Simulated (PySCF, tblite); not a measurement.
# C₂H₅Cl₂GaN₂: geometry, infrared bands and NMR shifts

Wanted: the infrared bands and NMR shifts of C₂H₅Cl₂GaN₂ (`N#C[CH2][Ga-]([NH3+])([Cl])[Cl]`), by calculation.

Programs: tblite 0.8.0 and PySCF 2.14.0, with density-fitted response routines of our own. Each step states its level of theory. These are calculated values for one molecule in the gas phase, unless marked as measured. Atoms count from 0, in the outputs and in this text.

## Step 1: The molecule as given

12 atoms, charge 0, multiplicity 1; geometry from: force field or distance geometry start.

Bonds of the start (Å): N0–C1 1.16, C1–C2 1.47, C2–Ga3 2.01, Ga3–N4 1.89, Ga3–Cl5 2.18, Ga3–Cl6 2.23, C2–H7 1.09, C2–H8 1.12, N4–H9 1.06, N4–H10 1.06, N4–H11 1.04.

## Step 2: Relaxing the molecule with GFN2-xTB

What the job is given:

```
{"job": {"kind": "relax", "xc": "GFN2-xTB", "basis": "xTB"}, "charge": 0, "multiplicity": 1}
N     -1.665100    -2.550300    -0.384900
C     -1.588800    -1.391100    -0.390700
C     -1.459500     0.068600    -0.394300
Ga     0.199700     0.649800     0.574100
N      1.775500     0.081800    -0.305600
Cl     0.255400     2.797900     0.920300
Cl     0.037700    -0.405100     2.528500
H     -1.522900     0.462800    -1.411800
H     -2.306900     0.448100     0.225100
H      1.546800    -0.459800    -1.186400
H      2.307400    -0.568700     0.335400
H      2.421900     0.865300    -0.535800
```

Launch:

```
$ OMP_NUM_THREADS=1 python probes_run.py task.json out
```

This one command runs all jobs of the session in turn.

Log:

```text
step      E/eV     max force
  0    -627.04079    3.312
  1    -627.27882    4.472
  2    -627.32350    5.308
  3    -627.53376    0.951
  4    -627.57512    0.683
  5    -627.61664    0.730
  6    -627.64340    0.578
  7    -627.67412    0.412
  8    -627.69046    0.317
  9    -627.70042    0.307
 10    -627.70977    0.285
 11    -627.71812    0.281
 12    -627.72747    0.273
 13    -627.73684    0.237
 14    -627.74301    0.281
 15    -627.74750    0.264
 16    -627.75161    0.179
 17    -627.75482    0.143
 18    -627.75726    0.120
 19    -627.75907    0.131
 20    -627.76047    0.121
 21    -627.76186    0.089
 22    -627.76326    0.097
 23    -627.76482    0.128
 24    -627.76673    0.138
 25    -627.76881    0.148
 26    -627.77062    0.101
 27    -627.77192    0.118
 28    -627.77286    0.112
 29    -627.77380    0.086
 30    -627.77473    0.080
 31    -627.77541    0.088
 32    -627.77589    0.076
 33    -627.77634    0.055
 34    -627.77688    0.075
 35    -627.77762    0.096
 36    -627.77866    0.106
 37    -627.78012    0.123
 38    -627.78212    0.127
 39    -627.78455    0.112
 40    -627.78700    0.147
 41    -627.78918    0.154
 42    -627.79127    0.121
 43    -627.79322    0.104
 44    -627.79516    0.177
 45    -627.79778    0.262
 46    -627.80129    0.300
 47    -627.80475    0.358
 48    -627.80903    0.246
 49    -627.81309    0.227
 50    -627.81529    0.192
 51    -627.81776    0.177
 52    -627.82009    0.104
 53    -627.82093    0.074
 54    -627.82150    0.076
 55    -627.82237    0.113
 56    -627.82411    0.201
 57    -627.82638    0.224
 58    -627.82926    0.153
 59    -627.83179    0.114
 60    -627.83376    0.179
 61    -627.83545    0.251
 62    -627.83699    0.143
 63    -627.83789    0.293
 64    -627.83919    0.103
 65    -627.84008    0.152
 66    -627.84083    0.171
 67    -627.84207    0.233
 68    -627.84403    0.200
 69    -627.84692    0.194
 70    -627.85102    0.140
 71    -627.85531    0.222
 72    -627.85824    0.180
 73    -627.85990    0.178
 74    -627.86117    0.342
 75    -627.86278    0.140
 76    -627.86419    0.159
 77    -627.86523    0.085
 78    -627.86581    0.080
 79    -627.86632    0.150
 80    -627.86722    0.134
 81    -627.86945    0.180
 82    -627.87317    0.128
 83    -627.87661    0.316
 84    -627.87672    0.333
 85    -627.87981    0.262
 86    -627.88065    0.158
 87    -627.88167    0.114
 88    -627.88325    0.094
 89    -627.88424    0.094
 90    -627.88535    0.154
 91    -627.88598    0.168
 92    -627.88678    0.150
 93    -627.88771    0.095
 94    -627.88868    0.089
 95    -627.88936    0.105
 96    -627.88976    0.084
 97    -627.89008    0.062
 98    -627.89046    0.061
 99    -627.89084    0.046
100    -627.89108    0.030
101    -627.89116    0.022
102    -627.89120    0.025
103    -627.89124    0.025
104    -627.89130    0.037
105    -627.89138    0.035
106    -627.89147    0.035
107    -627.89159    0.033
108    -627.89167    0.019
109    -627.89171    0.024
110    -627.89173    0.009
```

Step by step: (not every step is listed)

```csv
step,energy from step 0 (eV),largest force (eV/Å)
0,0.0000,3.3120
1,-0.2380,4.4725
2,-0.2827,5.3080
3,-0.4930,0.9508
4,-0.5343,0.6832
5,-0.5758,0.7298
6,-0.6026,0.5784
7,-0.6333,0.4121
8,-0.6497,0.3175
17,-0.7140,0.1432
26,-0.7298,0.1015
35,-0.7368,0.0957
44,-0.7544,0.1769
53,-0.7801,0.0739
62,-0.7962,0.1430
71,-0.8145,0.2221
80,-0.8264,0.1336
89,-0.8434,0.0944
98,-0.8497,0.0612
105,-0.8506,0.0348
106,-0.8507,0.0351
107,-0.8508,0.0329
108,-0.8509,0.0191
109,-0.8509,0.0244
110,-0.8509,0.0088
```

Close pairs (by a distance rule), those that changed most:

```csv
bond,before (Å),after (Å),change (Å)
Ga3–N4,1.892,2.233,+0.341
Ga3–Cl6,2.227,2.103,-0.124
C2–Ga3,2.007,2.091,+0.084
Ga3–Cl5,2.177,2.105,-0.071
C1–C2,1.465,1.419,-0.046
N4–H10,1.057,1.019,-0.037
N4–H9,1.059,1.024,-0.035
N4–H11,1.041,1.019,-0.023
```

The final coordinates are the input of the step that follows.

## Step 3: Infrared spectrum with GFN2-xTB

What the job is given:

```
{"job": {"kind": "ir", "xc": "GFN2-xTB", "basis": "xTB"}, "charge": 0, "multiplicity": 1}
N     -0.653904    -1.869050    -1.481010
C     -1.171254    -0.996441    -0.940802
C     -1.683921     0.119728    -0.229748
Ga    -0.040839     0.834217     0.848922
N      1.640450    -0.271989    -0.119292
Cl     0.588530     2.795232     0.413079
Cl     0.172930     0.100046     2.807740
H     -2.061023     0.874317    -0.924834
H     -2.487236    -0.194937     0.442713
H      1.248145    -1.095136    -0.584878
H      2.329232    -0.585870     0.563489
H      2.120089     0.289197    -0.821404
```

Log:

```text
mode    cm-1     km/mol
  1      17.8      9.65
  2      85.5      1.90
  3      90.4      0.96
  4      97.7      1.43
  5     113.2     16.84
  6     121.1      1.86
  7     135.2     14.76
  8     162.3     10.08
  9     267.5     10.01
 10     327.1     12.00
 11     363.9      2.36
 12     375.9     24.23
 13     383.8      7.25
 14     450.6    114.58
 15     482.2    119.97
 16     531.6     13.46
 17     614.4    118.99
 18    1000.9      0.47
 19    1030.5      0.24
 20    1065.5    126.24
 21    1223.9    313.42
 22    1369.2      8.90
 23    1465.1     39.60
 24    1471.1     37.71
 25    2356.8    370.86
 26    2927.0      7.94
 27    2935.8      9.63
 28    3272.1     59.12
 29    3353.7     42.28
 30    3367.1     12.21
```

The strongest bands and the atoms that carry them (share of the mass-weighted mode):

| cm⁻¹ | km/mol | atoms |
| --- | --- | --- |
| 451 | 114.6 | H11 39 %, H10 38 %, N4 11 % |
| 482 | 120.0 | H9 45 %, H11 16 %, H10 16 % |
| 614 | 119.0 | H7 34 %, H8 33 %, C2 23 % |
| 1066 | 126.2 | C2 47 %, H8 21 %, H7 20 % |
| 1224 | 313.4 | H9 33 %, H10 26 %, H11 26 %, N4 15 % |
| 2357 | 370.9 | C1 60 %, N0 39 % |
| 3272 | 59.1 | H9 94 % |
| 3354 | 42.3 | H10 78 %, H11 17 % |

## Step 4: Nuclear shieldings: PBE0/pcSseg-1

Same as in step 3 but for these lines:

```diff
@@ -1,2 +1,2 @@
-{"job": {"kind": "ir", "xc": "GFN2-xTB", "basis": "xTB"}, "charge": 0, "multiplicity": 1}
+{"job": {"kind": "nmr", "xc": "PBE0", "basis": "pcSseg-1"}, "charge": 0, "multiplicity": 1}
 N     -0.653904    -1.869050    -1.481010
```

Method: GIAO PBE0/pcSseg-1 NMR shielding, non-relativistic, gas phase.

Log:

```text
coarse grid: 53008 points
cycle   1  E = -3032.9477132157  dE =  9.606e-02  |g| = 1.113e+00  |ddm| = 3.360e+00
cycle   2  E = -3032.7442685871  dE =  2.034e-01  |g| = 1.544e+00  |ddm| = 1.716e+00
cycle   3  E = -3033.0679416834  dE = -3.237e-01  |g| = 3.436e-01  |ddm| = 1.205e+00
cycle   4  E = -3033.0918109642  dE = -2.387e-02  |g| = 1.051e-01  |ddm| = 2.733e-01
cycle   5  E = -3033.0937823710  dE = -1.971e-03  |g| = 1.721e-02  |ddm| = 7.861e-02
cycle   6  E = -3033.0938525896  dE = -7.022e-05  |g| = 2.796e-03  |ddm| = 1.934e-02
cycle   7  E = -3033.0938539788  dE = -1.389e-06  |g| = 1.439e-03  |ddm| = 3.321e-03
final grid: 108048 points
cycle   8  E = -3033.0938991187  dE =  2.319e-07  |g| = 1.772e-03  |ddm| = 2.614e-03
cycle   9  E = -3033.0938985140  dE =  6.047e-07  |g| = 2.384e-03  |ddm| = 3.259e-03
cycle  10  E = -3033.0938998027  dE = -1.289e-06  |g| = 4.927e-04  |ddm| = 1.931e-03
cycle  11  E = -3033.0938998538  dE = -5.107e-08  |g| = 4.138e-05  |ddm| = 3.240e-04
cycle  12  E = -3033.0938998542  dE = -3.433e-10  |g| = 7.320e-06  |ddm| = 3.625e-05
converged SCF energy = -3033.0938998542

GIAO shielding tensors (ppm)
atom      isotropic    diamagn.    paramagn.     s11        s22        s33       span
  0 N      -20.504     341.243    -361.747   -192.536   -152.426    283.449    475.985
  1 C       56.167     263.317    -207.151    -67.004    -51.696    287.200    354.204
  2 C      182.959     257.016     -74.057    172.764    184.828    191.285     18.520
  3 Ga    1447.905    2638.393   -1190.488   1220.266   1514.180   1609.270    389.005
  4 N      225.963     320.066     -94.103    209.658    227.000    241.230     31.572
  5 Cl     958.762    1149.214    -190.452    891.864    942.919   1041.502    149.638
  6 Cl     958.511    1149.398    -190.888    894.635    942.564   1038.333    143.698
  7 H       30.025      29.410       0.615     25.032     27.913     37.131     12.099
  8 H       29.949      28.714       1.235     25.220     27.601     37.026     11.806
  9 H       26.615      33.458      -6.843     17.375     24.359     38.111     20.736
 10 H       29.708      30.156      -0.449     23.302     26.528     39.293     15.991
 11 H       29.829      31.006      -1.176     23.474     26.170     39.845     16.371
```

It took 50 s on 1 thread of Arm Neoverse N1, shared host; peak memory 0.97 GiB.

Shifts follow as δ = σ(reference) − σ, with reference shieldings (ppm) from runs at the same level and on the same kind of geometry: 1H TMS 31.72, 13C TMS 186.9, 15N NH3 267.7, 35Cl HCl 950. The references are single molecules in the gas phase, so shifts against H2O, NH3, PH3, H3PO4 or CFCl3 are not on the usual liquid scales and can be off by tens of ppm. Atoms listed in one row are averaged.

| atoms | environment | σ (ppm) | δ (ppm) |
| --- | --- | --- | --- |
| C1 | nitrile carbon | 56.2 | 130.8 |
| C2 | sp3 CH2 bonded to Ga, α to a nitrile | 183.0 | 4.0 |
| H9, H10, H11 | hydrogen on a donor nitrogen of a Lewis adduct | 28.72 | 3.00 |
| H7, H8 | hydrogen on an sp3 CH2 bonded to Ga, α to a nitrile | 29.99 | 1.73 |
| N0 | nitrile nitrogen | -20.5 | 288.2 |
| N4 | donor nitrogen of a Lewis adduct | 226.0 | 41.8 |
| Ga3 | Ga bonded to C, 2 Cl, N | 1448 | – |
| Cl5, Cl6 | chlorine bonded to Ga | 959 | -9 |

Charges from the same density, by scheme (e):

| atoms | Mulliken | IAO | Hirshfeld | ESP fit |
| --- | --- | --- | --- | --- |
| N0 | -0.32 | -0.31 | -0.25 | -0.52 |
| C1 | 0.06 | 0.16 | 0.08 | 0.38 |
| C2 | -0.55 | -0.59 | -0.16 | -0.33 |
| Ga3 | 1.06 | 0.76 | 0.42 | 0.51 |
| N4 | -0.51 | -0.60 | -0.18 | -0.67 |
| Cl5, Cl6 | -0.41 | -0.33 | -0.23 | -0.29 |

Mayer bond orders: N0–C1 2.93, C1–C2 1.06, C2–Ga3 0.70, Ga3–N4 0.35, Ga3–Cl5 0.91, Ga3–Cl6 0.92.

## Step 5: Results

```
                                                                quantity                  value
                               strongest single infrared mode (GFN2-xTB)  2357 cm⁻¹, 371 km/mol
                                            zero-point energy (GFN2-xTB)          45.0 kcal/mol
                                  13C shifts against TMS (PBE0/pcSseg-1)         130.8, 4.0 ppm
  1H shifts against TMS (PBE0/pcSseg-1, means over atoms taken as alike)         3.00, 1.73 ppm
                                  15N shifts against NH3 (PBE0/pcSseg-1)        288.2, 41.8 ppm
35Cl shifts against HCl (PBE0/pcSseg-1, means over atoms taken as alike)                 -9 ppm
                                        shieldings of Ga (PBE0/pcSseg-1)         Ga3 1447.9 ppm
```

Over 110 steps the energy fell by 0.851 eV; of the close pairs, Ga3–N4 changed most, 1.892 to 2.233 Å. No mode is imaginary among the 30: a minimum at this level. The strongest single mode, at 2357 cm⁻¹, moves mainly C1 and N0. GFN2-xTB is a fitted tight-binding method: band positions and strengths are rough. Its intensities can rank the bands wrongly. At PBE0/pcSseg-1: The largest span, 476 ppm, is at N0, where the paramagnetic term is -362 ppm. Spin-orbit coupling is left out, which matters for shieldings and couplings at and beside the heavy atoms.
